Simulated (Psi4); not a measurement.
# CH3In (SMILES C[In]): HSE06/def2-SVPD (core potential)

What is the vertical ionisation energy of CH3In at HSE06/def2-SVPD (core potential)? 

The calculation is run with Psi4 1.11.

4 further runs of the same task are left out: 4 that didn't finish.

## (1) The structure to begin with

CH3In has 5 atoms, charge 0, and is taken as a singlet. SMILES: `C[In]`. Geometry: relaxed at PBE0-D4/def2-TZVP.

Bond lengths: C1–In2 2.238 Å, C1–H3 1.096 Å, C1–H4 1.096 Å, C1–H5 1.096 Å. Angles: In2–C1–H3 111.3°, In2–C1–H4 111.3°, In2–C1–H5 111.3°, H3–C1–H4 107.6°, H3–C1–H5 107.6°, H4–C1–H5 107.6°.

## (2) The energy at HSE06/def2-SVPD (core potential)

Contents of calc.py:

```python
import psi4

psi4.set_memory(2200000000)
psi4.set_num_threads(1)
psi4.core.set_output_file('run.log', False)

geom = psi4.geometry("""
0 1
C     -0.182770     0.073150    -0.070580
In     1.772750    -0.709460     0.684610
H     -0.972960    -0.040920     0.680150
H     -0.502560    -0.460530    -0.972760
H     -0.114460     1.137770    -0.321410
symmetry c1
""")

psi4.set_options({
    'basis': 'def2-SVPD',
    'puream': True,
    'e_convergence': 1e-09,
    'd_convergence': 1e-08,
    'scf_type': 'pk',
    'dft_radial_points': 99,
    'dft_spherical_points': 590,
})

E, wfn = psi4.energy('HSE06', return_wfn=True)
psi4.oeprop(wfn, 'WIBERG_LOWDIN_INDICES', 'LOWDIN_CHARGES', 'MAYER_INDICES', title='HSE06')
print(f'total energy {E:.8f} hartree = {E * 27.211386:.5f} eV')
```

Launch:

```
$ python calc.py
```

run.log:

```text
[...]
    !!!  WARNING: ECP capability is in beta. Please check occupations closely.  !!!
[...]
  Running in c1 symmetry.
[...]
  Nuclear repulsion =   51.184425989980873
[...]
  Multiplicity = 1
[...]
  Nalpha       = 15
  Nbeta        = 15
[...]
    Number of basis functions: 76
[...]
   @RKS iter   1:  -229.55424483564542   -6.26359e-01   1.11115e-02 ADIIS/DIIS
[...]
   @RKS iter  11:  -229.95424716504311    2.27374e-11   8.58311e-10 DIIS
[...]
    Orbital Energies [Eh]
    ---------------------
    Doubly Occupied:
       1A    -10.178844     2A     -4.678899     3A     -3.076377
       4A     -3.076377     5A     -3.063851     6A     -0.748024
       7A     -0.748023     8A     -0.741243     9A     -0.737328
      10A     -0.737328    11A     -0.646195    12A     -0.369266
      13A     -0.369265    14A     -0.340969    15A     -0.185509
[...]
  @RKS Final Energy:  -229.95424716504311
   => Energetics <=
    Nuclear Repulsion Energy =             51.1844259899808733
    One-Electron Energy =                -489.9861116876131177
    Two-Electron Energy =                 226.9870676632587561
    DFT Exchange-Correlation Energy =     -18.1396291306696327
    Empirical Dispersion Energy =           0.0000000000000000
    VV10 Nonlocal Energy =                  0.0000000000000000
    Total Energy =                       -229.9542471650431139
[...]
 Multipole Moments:
 ------------------------------------------------------------------------------------
     Multipole            Electronic (a.u.)      Nuclear  (a.u.)        Total (a.u.)
 ------------------------------------------------------------------------------------
 L = 1.  Multiply by 2.5417464519 to convert [e a0] to [Debye]
 Dipole X            :         21.9901803          -21.9500307            0.0401497
 Dipole Y            :         -8.8005741            8.7845070           -0.0160672
 Dipole Z            :          8.4922556           -8.4767504            0.0155052
 Magnitude           :                                                    0.0459408
[...]
```

The script printed:

```text
total energy -229.95424717 hartree = -6257.37378 eV
```

Wall time 46 s (1 thread of Intel Xeon at 2.50GHz (Skylake/Cascade Lake), shared host); peak memory 0.91 GiB.

## (3) The doublet cation, same level

Contents of ch3in.in:

```
memory 2.2 GB

molecule mol {
  1 2
  C     -0.182770     0.073150    -0.070580
  In     1.772750    -0.709460     0.684610
  H     -0.972960    -0.040920     0.680150
  H     -0.502560    -0.460530    -0.972760
  H     -0.114460     1.137770    -0.321410
  symmetry c1
}

set {
  basis def2-SVPD
  reference uks
  puream true
  e_convergence 1e-09
  d_convergence 1e-08
  scf_type pk
  dft_radial_points 99
  dft_spherical_points 590
  maxiter 100
}

e, wfn = energy("hse06", return_wfn=True)
oeprop(wfn, "WIBERG_LOWDIN_INDICES", "MAYER_INDICES", "DIPOLE", title="HSE06")
```

Launch:

```
$ psi4 -n 1 ch3in.in ch3in.out
```

ch3in.out:

```text
[...]
    !!!  WARNING: ECP capability is in beta. Please check occupations closely.  !!!
[...]
  Running in c1 symmetry.
[...]
  Nuclear repulsion =   51.184425989980873
[...]
  Multiplicity = 2
[...]
  Nalpha       = 15
  Nbeta        = 14
[...]
    Number of basis functions: 76
[...]
   @UKS iter   1:  -229.40331782466319   -4.75432e-01   9.20435e-03 ADIIS/DIIS
[...]
   @UKS iter  12:  -229.67918961128939    1.29035e-11   8.27053e-09 DIIS
[...]
   @S^2 Observed:                7.603069144E-01
[...]
    Orbital Energies [Eh]
    ---------------------
    Alpha Occupied:
       1A    -10.446681     2A     -4.946602     3A     -3.341684
       4A     -3.341684     5A     -3.336943     6A     -1.015791
       7A     -1.011000     8A     -1.011000     9A     -1.007549
      10A     -1.007549    11A     -0.897415    12A     -0.606179
      13A     -0.606179    14A     -0.600078    15A     -0.457024
    Alpha Virtual:
      16A     -0.281372    17A     -0.281372    18A     -0.178961
      19A     -0.133111    20A     -0.095568    21A     -0.095567
      22A     -0.078335    23A     -0.076478    24A     -0.076478
      25A     -0.054165    26A     -0.054162    27A     -0.024744
[...]
  @UKS Final Energy:  -229.67918961128939
   => Energetics <=
    Nuclear Repulsion Energy =             51.1844259899808733
    One-Electron Energy =                -482.2789329794405262
    Two-Electron Energy =                 219.3517370634269810
    DFT Exchange-Correlation Energy =     -17.9364196852567090
    Empirical Dispersion Energy =           0.0000000000000000
    VV10 Nonlocal Energy =                  0.0000000000000000
    Total Energy =                       -229.6791896112893880
[...]
 Multipole Moments:
 ------------------------------------------------------------------------------------
     Multipole            Electronic (a.u.)      Nuclear  (a.u.)        Total (a.u.)
 ------------------------------------------------------------------------------------
 L = 1.  Multiply by 2.5417464519 to convert [e a0] to [Debye]
 Dipole X            :         21.5264643          -21.9500307           -0.4235664
 Dipole Y            :         -8.6149951            8.7845070            0.1695119
 Dipole Z            :          8.3131758           -8.4767504           -0.1635746
 Magnitude           :                                                    0.4846642
[...]
```

Wall time 70 s (1 thread of Intel Xeon at 2.50GHz (Skylake/Cascade Lake), shared host); peak memory 0.91 GiB.

## (4) Summary of results

Level: HSE06/def2-SVPD (core potential).

```
                                          quantity          value
                       singlet CH3In: total energy  -229.95425 Eh
                      singlet CH3In: dipole moment         0.12 D
                        singlet CH3In: HOMO energy       -5.05 eV
                        singlet CH3In: LUMO energy       -1.84 eV
                      singlet CH3In: HOMO–LUMO gap        3.21 eV
                      doublet cation: total energy  -229.67919 Eh
doublet cation: HOMO energy (highest over α and β)      -12.44 eV
 doublet cation: LUMO energy (lowest over α and β)       -9.91 eV
                              doublet cation: ⟨S²⟩          0.760
vertical ionisation energy (to the doublet cation)       7.485 eV
```

Removing an electron at fixed nuclei costs 7.48 eV (722 kJ/mol). −ε(HOMO) before ionisation, 5.05 eV, is 2.44 eV below this ionisation energy.
